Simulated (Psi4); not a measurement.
**GeH3S (SMILES [SH][GeH2]) at UCCSD/def2-TZVP**

Aim: the vertical doublet–quartet gap of GeH3S at UCCSD/def2-TZVP, from 2 runs. The job is set up through a Python script.

The calculation is run with Psi4 1.11.

1 further run of the same task is left out (set aside as unsound or not needed).

**1. The structure to begin with**

GeH3S has 5 atoms, charge 0, and is taken as a doublet. SMILES: `[SH][GeH2]`. The shape is that of a PBE0-D4/def2-TZVP optimisation. This is one conformer, not always the lowest.

Bond lengths: S1–Ge2 2.220 Å, S1–H3 1.343 Å, Ge2–H4 1.550 Å, Ge2–H5 1.545 Å. Angles: S1–Ge2–H4 109.5°, S1–Ge2–H5 104.6°, Ge2–S1–H3 94.4°, H4–Ge2–H5 110.8°.

**2. A single-point energy at UCCSD/def2-TZVP**

geh3s.py

```python
import psi4

psi4.set_memory('1600 MB')
psi4.set_num_threads(1)
psi4.set_output_file('run.log', False)

molecule = psi4.geometry("""
0 2
S
Ge 1 2.220144
H 1 1.342997 2 94.43897
H 2 1.550138 1 109.45543 3 -47.19354
H 2 1.545471 4 110.78333 3 136.36621
units angstrom
symmetry c1
""")

psi4.set_options({
    'reference': 'uhf',
    'puream': True,
    'e_convergence': 1e-09,
    'd_convergence': 1e-08,
    'scf_type': 'pk',
    'num_frozen_docc': 14,
    'maxiter': 200,
})

e, wfn = psi4.energy("ccsd/def2-TZVP", molecule=molecule, return_wfn=True)
print(f'ccsd/def2-TZVP energy: {e:.10f} Eh')
```

On the command line:

```bash
$ python geh3s.py
```

run.log:

```text
[...]
  Running in c1 symmetry.
[...]
  Nuclear repulsion =  162.595039815992408
[...]
  Multiplicity = 2
[...]
  Nalpha       = 26
  Nbeta        = 25
[...]
    Number of basis functions: 103
[...]
   @UHF iter   1: -2473.16067121483593   -2.75654e+00   2.72888e-02 DIIS/ADIIS
[...]
   @UHF iter  17: -2474.64754684614081   -1.59162e-11   9.38848e-09 DIIS
[...]
   @S^2 Observed:                7.575872137E-01
[...]
    Orbital Energies [Eh]
    ---------------------
    Alpha Occupied:
       1A   -405.253512     2A    -91.954266     3A    -52.160619
       4A    -46.249743     5A    -46.247447     6A    -46.246871
       7A     -8.959916     8A     -7.206057     9A     -6.642524
      10A     -6.640578    11A     -6.639388    12A     -5.184733
      13A     -5.178968    14A     -5.177424    15A     -1.655020
      16A     -1.654000    17A     -1.652120    18A     -1.650295
      19A     -1.649091    20A     -0.970644    21A     -0.718464
      22A     -0.552830    23A     -0.484637    24A     -0.456877
      25A     -0.407436    26A     -0.322645
    Alpha Virtual:
[...]
  @UHF Final Energy: -2474.64754684614081
   => Energetics <=
    Nuclear Repulsion Energy =            162.5950398159924077
    One-Electron Energy =               -3771.1460197034402881
    Two-Electron Energy =                1133.9034330413069256
    Total Energy =                      -2474.6475468461408127
  UHF NO Occupations:
  HONO-2 :   24  A 1.9993313
  HONO-1 :   25  A 1.9974365
[...]
 Multipole Moments:
 ------------------------------------------------------------------------------------
     Multipole            Electronic (a.u.)      Nuclear  (a.u.)        Total (a.u.)
 ------------------------------------------------------------------------------------
 L = 1.  Multiply by 2.5417464519 to convert [e a0] to [Debye]
 Dipole X            :         -1.4630779            1.4323111           -0.0307668
 Dipole Y            :         -0.5457283            0.8797136            0.3339854
 Dipole Z            :          6.1365346           -5.7322917            0.4042429
 Magnitude           :                                                    0.5252667
[...]
      * MP2 total energy                      = -2475.053496235683724
[...]
      * CCSD total energy                     = -2475.083999518811197
```

Standard output:

```text
ccsd/def2-TZVP energy: -2475.0839995188 Eh
```

Run time: 58 s. Hardware: 1 thread of AMD EPYC 9R45 (Zen 5), shared host; peak memory 0.87 GiB.

**3. The quartet, same level**

geh3s.xyz

```xyz
5
GeH3S
S      1.138600    -0.803200     0.659500
Ge    -0.389500     0.679300     0.030100
H      0.246200    -1.778900     0.894600
H     -1.364100     0.019600    -0.978800
H      0.418600     1.809400    -0.646900
```

job.py

```python
import psi4

psi4.set_memory('1600 MB')
psi4.set_num_threads(1)
psi4.core.set_output_file('geh3s.out', False)

with open('geh3s.xyz') as f:
    atoms = ''.join(f.readlines()[2:])
geom = psi4.geometry('0 4\n' + atoms + 'symmetry c1')

psi4.set_options({
    'basis': 'def2-TZVP',
    'reference': 'uhf',
    'puream': True,
    'e_convergence': 1e-09,
    'd_convergence': 1e-08,
    'scf_type': 'pk',
    'num_frozen_docc': 14,
    'maxiter': 200,
})

e, wfn = psi4.energy('ccsd', return_wfn=True)
print(f'ccsd energy: {e:.10f} Eh')
```

On the command line:

```bash
$ python job.py
```

geh3s.out:

```text
[...]
  Running in c1 symmetry.
[...]
  Nuclear repulsion =  162.595028682439732
[...]
  Multiplicity = 4
[...]
  Nalpha       = 27
  Nbeta        = 24
[...]
    Number of basis functions: 103
[...]
   @UHF iter   1: -2472.92423981519551   -2.52011e+00   2.74773e-02 ADIIS/DIIS
[...]
   @UHF iter  29: -2474.44284974277844   -1.72804e-11   7.01697e-09 DIIS
[...]
   @S^2 Observed:                3.781738918E+00
[...]
    Orbital Energies [Eh]
    ---------------------
    Alpha Occupied:
       1A   -405.206601     2A    -92.045680     3A    -52.115951
       4A    -46.204747     5A    -46.203096     6A    -46.201320
       7A     -9.051565     8A     -7.164165     9A     -6.745944
      10A     -6.731477    11A     -6.726143    12A     -5.141856
      13A     -5.138139    14A     -5.133658    15A     -1.612593
      16A     -1.609969    17A     -1.607945    18A     -1.606277
      19A     -1.605569    20A     -1.082667    21A     -0.731749
      22A     -0.620114    23A     -0.546508    24A     -0.516507
      25A     -0.458101    26A     -0.331776    27A     -0.142380
    Alpha Virtual:
[...]
  @UHF Final Energy: -2474.44284974277844
   => Energetics <=
    Nuclear Repulsion Energy =            162.5950286824397324
    One-Electron Energy =               -3771.0265557207476377
    Two-Electron Energy =                1133.9886772955294418
    Total Energy =                      -2474.4428497427788898
  UHF NO Occupations:
  HONO-2 :   25  A 1.0000000
  HONO-1 :   26  A 1.0000000
[...]
 Multipole Moments:
 ------------------------------------------------------------------------------------
     Multipole            Electronic (a.u.)      Nuclear  (a.u.)        Total (a.u.)
 ------------------------------------------------------------------------------------
 L = 1.  Multiply by 2.5417464519 to convert [e a0] to [Debye]
 Dipole X            :         -2.8525118            3.4401093            0.5875975
 Dipole Y            :          3.8550247           -4.8669008           -1.0118761
 Dipole Z            :          0.1608527            0.4043580            0.5652107
 Magnitude           :                                                    1.2994719
[...]
      * MP2 total energy                      = -2474.830380079455153
[...]
      * CCSD total energy                     = -2474.865461016225254
```

Standard output:

```text
ccsd energy: -2474.8654610162 Eh
```

Wall time 1.8 min (1 thread of AMD EPYC 9R45 (Zen 5), shared host); peak memory 0.88 GiB.

**4. Results**

At UCCSD/def2-TZVP, 14 core orbitals frozen:

| quantity | value |
| --- | --- |
| doublet: total energy | -2475.08400 Eh |
| doublet: HOMO energy (Hartree–Fock orbitals) (highest over α and β) | -8.78 eV |
| doublet: LUMO energy (Hartree–Fock orbitals) (lowest over α and β) | 0.80 eV |
| doublet: correlation energy (14 core orbitals frozen) | -436.5 mEh |
| doublet: ⟨S²⟩ of the reference determinant | 0.758 |
| doublet: T1 diagnostic | 0.021 |
| quartet: total energy | -2474.86546 Eh |
| quartet: HOMO energy (Hartree–Fock orbitals) (highest over α and β) | -3.87 eV |
| quartet: LUMO energy (Hartree–Fock orbitals) (lowest over α and β) | -1.41 eV |
| quartet: correlation energy (14 core orbitals frozen) | -422.6 mEh |
| quartet: ⟨S²⟩ of the reference determinant | 3.782 |
| quartet: T1 diagnostic | 0.028 |
| vertical energy of the quartet above the doublet | 5.947 eV |

In words: At this shape the quartet lies 5.95 eV (137 kcal/mol) above the doublet.
